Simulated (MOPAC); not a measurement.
**AgNH3Br (SMILES [NH3+][Ag-][Br]) at 3 levels**

We compute a comparison of 3 runs (PM6, PM6-D3H4, PM7) of AgNH3Br. 

The calculation is run with MOPAC 23.2.5.

11 further runs of the same task are left out: 6 that didn't finish, 5 set aside as unsound or not needed.

### Step 1. The system as given

The species is AgNH3Br (6 atoms), meant as a singlet with charge 0. SMILES: `[NH3+][Ag-][Br]`. The shape comes from GFN2-xTB, which is rough for such elements, and wasn't checked as a minimum.

Bond lengths: N1–Ag2 2.309 Å, Ag2–Br3 2.357 Å, N1–H4 1.014 Å, N1–H5 1.014 Å, N1–H6 1.014 Å. Angles: N1–Ag2–Br3 178.0°, Ag2–N1–H4 112.4°, Ag2–N1–H5 111.5°, Ag2–N1–H6 111.4°, H4–N1–H5 107.1°, H4–N1–H6 107.1°, H5–N1–H6 107.1°.

### Step 2. Energy and gradient at PM6 (run 1)

File calc.mop:

```
PM6 1SCF BONDS GRADIENTS DISP AUX(PRECISION=6) THREADS=1
AgBrH3N, PM6

N     -0.680360 1     0.580210 1    -0.386550 1
Ag     0.923890 1    -0.820910 1     0.503870 1
Br     2.579650 1    -2.193460 1     1.467360 1
H     -1.130730 1     0.183110 1    -1.203790 1
H     -0.281650 1     1.469210 1    -0.668420 1
H     -1.410800 1     0.781830 1     0.287530 1
```

Launch:

```sh
mopac calc.mop
```

calc.out:

```text
MOPAC v23.2.5
PM6 CALCULATION RESULTS
[...]
           Empirical Formula: H3 N Ag Br  =     6 atoms
      MOLECULAR POINT GROUP   :   Cs
[...]
     SCF FIELD WAS ACHIEVED
[...]
                              SUM =         12.06656 KCAL/MOL = FINAL HEAT OF FORMATION
          TOTAL ENERGY            =       -693.86381 EV
          ELECTRONIC ENERGY       =      -1650.14576 EV
          CORE-CORE REPULSION     =        956.28195 EV
          COSMO AREA              =        113.24 SQUARE ANGSTROMS
          COSMO VOLUME            =         93.05 CUBIC ANGSTROMS
          GRADIENT NORM           =         31.99247          =       13.06087 PER ATOM
          IONIZATION POTENTIAL    =          8.538095 EV
          HOMO LUMO ENERGIES (EV) =         -8.538 -1.909
          NO. OF FILLED LEVELS    =         13
          MOLECULAR WEIGHT        =        204.8024         POINT GROUP:  Cs
[...]
              NET ATOMIC CHARGES AND DIPOLE CONTRIBUTIONS
  ATOM NO.   TYPE          CHARGE      No. of ELECS.   s-Pop       p-Pop       d-Pop
    1          N          -0.564745        5.5647     1.56946     3.99528
    2         Ag           0.416804       10.5832     0.54754     0.04583     9.98982
    3         Br          -0.499534        7.4995     1.98269     5.51585     0.00099
    4          H           0.216144        0.7839     0.78386
    5          H           0.215722        0.7843     0.78428
    6          H           0.215609        0.7844     0.78439
 DIPOLE           X         Y         Z       TOTAL
 POINT-CHG.    -5.421     4.568    -3.108     7.740
 HYBRID        -0.516     0.468    -0.273     0.748
 SUM           -5.937     5.036    -3.381     8.488
[...]
 * JOB ENDED NORMALLY *
[...]
```

It took 0.04 s on 1 thread of Intel Xeon 6975P-C (Granite Rapids), shared host.

### Step 3. Energy and gradient at PM6-D3H4 (run 2)

File input.mop:

```
PM6-D3H4 1SCF BONDS GRADIENTS DISP THREADS=1 AUX(PRECISION=6)
AgBrH3N charge 0

N     -0.680360 1     0.580210 1    -0.386550 1
Ag     0.923890 1    -0.820910 1     0.503870 1
Br     2.579650 1    -2.193460 1     1.467360 1
H     -1.130730 1     0.183110 1    -1.203790 1
H     -0.281650 1     1.469210 1    -0.668420 1
H     -1.410800 1     0.781830 1     0.287530 1
```

Launch:

```sh
mopac input.mop
```

input.out:

```text
MOPAC v23.2.5
PM6-D3H4 CALCULATION RESULTS
[...]
           Empirical Formula: H3 N Ag Br  =     6 atoms
      MOLECULAR POINT GROUP   :   Cs
[...]
     SCF FIELD WAS ACHIEVED
[...]
                              SUM =         21.79222 KCAL/MOL = FINAL HEAT OF FORMATION
          TOTAL ENERGY            =       -693.86381 EV
          ELECTRONIC ENERGY       =      -1650.14576 EV
          CORE-CORE REPULSION     =        956.28195 EV
          COSMO AREA              =        113.24 SQUARE ANGSTROMS
          COSMO VOLUME            =         93.05 CUBIC ANGSTROMS
          GRADIENT NORM           =         51.08922          =       20.85709 PER ATOM
          IONIZATION POTENTIAL    =          8.538095 EV
          HOMO LUMO ENERGIES (EV) =         -8.538 -1.909
          NO. OF FILLED LEVELS    =         13
          MOLECULAR WEIGHT        =        204.8024         POINT GROUP:  Cs
[...]
              NET ATOMIC CHARGES AND DIPOLE CONTRIBUTIONS
  ATOM NO.   TYPE          CHARGE      No. of ELECS.   s-Pop       p-Pop       d-Pop
    1          N          -0.564745        5.5647     1.56946     3.99528
    2         Ag           0.416804       10.5832     0.54754     0.04583     9.98982
    3         Br          -0.499534        7.4995     1.98269     5.51585     0.00099
    4          H           0.216144        0.7839     0.78386
    5          H           0.215722        0.7843     0.78428
    6          H           0.215609        0.7844     0.78439
 DIPOLE           X         Y         Z       TOTAL
 POINT-CHG.    -5.421     4.568    -3.108     7.740
 HYBRID        -0.516     0.468    -0.273     0.748
 SUM           -5.937     5.036    -3.381     8.488
[...]
 * JOB ENDED NORMALLY *
[...]
```

Wall time 0.04 s (1 thread of Intel Xeon 6975P-C (Granite Rapids), shared host).

### Step 4. Energy and forces at PM7 (run 3)

File job.mop:

```
PM7 1SCF DISP GRADIENTS BONDS AUX(PRECISION=9) THREADS=1
AgBrH3N, PM7

N -0.680360 1 0.580210 1 -0.386550 1
Ag 0.923890 1 -0.820910 1 0.503870 1
Br 2.579650 1 -2.193460 1 1.467360 1
H -1.130730 1 0.183110 1 -1.203790 1
H -0.281650 1 1.469210 1 -0.668420 1
H -1.410800 1 0.781830 1 0.287530 1
```

Launch:

```sh
mopac job.mop
```

job.out:

```text
MOPAC v23.2.5
PM7 CALCULATION RESULTS
[...]
           Empirical Formula: H3 N Ag Br  =     6 atoms
      MOLECULAR POINT GROUP   :   Cs
[...]
     SCF FIELD WAS ACHIEVED
[...]
                              SUM =         -8.40634 KCAL/MOL = FINAL HEAT OF FORMATION
          TOTAL ENERGY            =       -994.01539 EV
          ELECTRONIC ENERGY       =      -2145.31932 EV
          CORE-CORE REPULSION     =       1151.30393 EV
          COSMO AREA              =        113.24 SQUARE ANGSTROMS
          COSMO VOLUME            =         93.05 CUBIC ANGSTROMS
          GRADIENT NORM           =         31.21566          =       12.74374 PER ATOM
          IONIZATION POTENTIAL    =          8.520120 EV
          HOMO LUMO ENERGIES (EV) =         -8.520  0.988
          NO. OF FILLED LEVELS    =         13
          MOLECULAR WEIGHT        =        204.8024         POINT GROUP:  Cs
[...]
              NET ATOMIC CHARGES AND DIPOLE CONTRIBUTIONS
  ATOM NO.   TYPE          CHARGE      No. of ELECS.   s-Pop       p-Pop       d-Pop
    1          N          -0.568357        5.5684     1.57682     3.99154
    2         Ag           0.363111       10.6369     0.65354     0.03585     9.94750
    3         Br          -0.492825        7.4928     1.96331     5.52778     0.00174
    4          H           0.232681        0.7673     0.76732
    5          H           0.232752        0.7672     0.76725
    6          H           0.232638        0.7674     0.76736
 DIPOLE           X         Y         Z       TOTAL
 POINT-CHG.    -5.793     4.897    -3.311     8.277
 HYBRID        -1.004     0.861    -0.564     1.438
 SUM           -6.796     5.759    -3.874     9.714
[...]
 * JOB ENDED NORMALLY *
[...]
```

Wall time 0.04 s (1 thread of Intel Xeon 6975P-C (Granite Rapids), shared host).

### Step 5. Overview of the runs

```
run     level  heat of formation (kcal/mol)  dipole moment (D)  HOMO energy (eV)  LUMO energy (eV)  wall time
  1       PM6                         12.07               8.49             -8.54             -1.91     0.04 s
  2  PM6-D3H4                         21.79               8.49             -8.54             -1.91     0.04 s
  3       PM7                         -8.41               9.71             -8.52              0.99     0.04 s
```

### Step 6. Outcome

| quantity | value |
| --- | --- |
| run 3: total energy | -36.52939 Eh |
| run 3: dipole moment | 9.71 D |
| run 3: HOMO energy | -8.52 eV |
| run 3: LUMO energy | 0.99 eV |
| run 3: HOMO–LUMO gap | 9.51 eV |
| run 3: dispersion energy | -1.19 kJ/mol |
| run 3: heat of formation at this unrelaxed shape | -8.4 kcal/mol |
| run 3: largest force on an atom | 1.158 eV/Å |

In words: The dipole moment (its size) runs from 8.49 D (PM6) to 9.71 D (PM7). The HOMO–LUMO gap runs from 6.63 eV (PM6) to 9.51 eV (PM7). Force-field and semi-empirical energies have zeros of their own, so their totals don't compare. All runs together took 0.12 s, the longest 0.04 s.
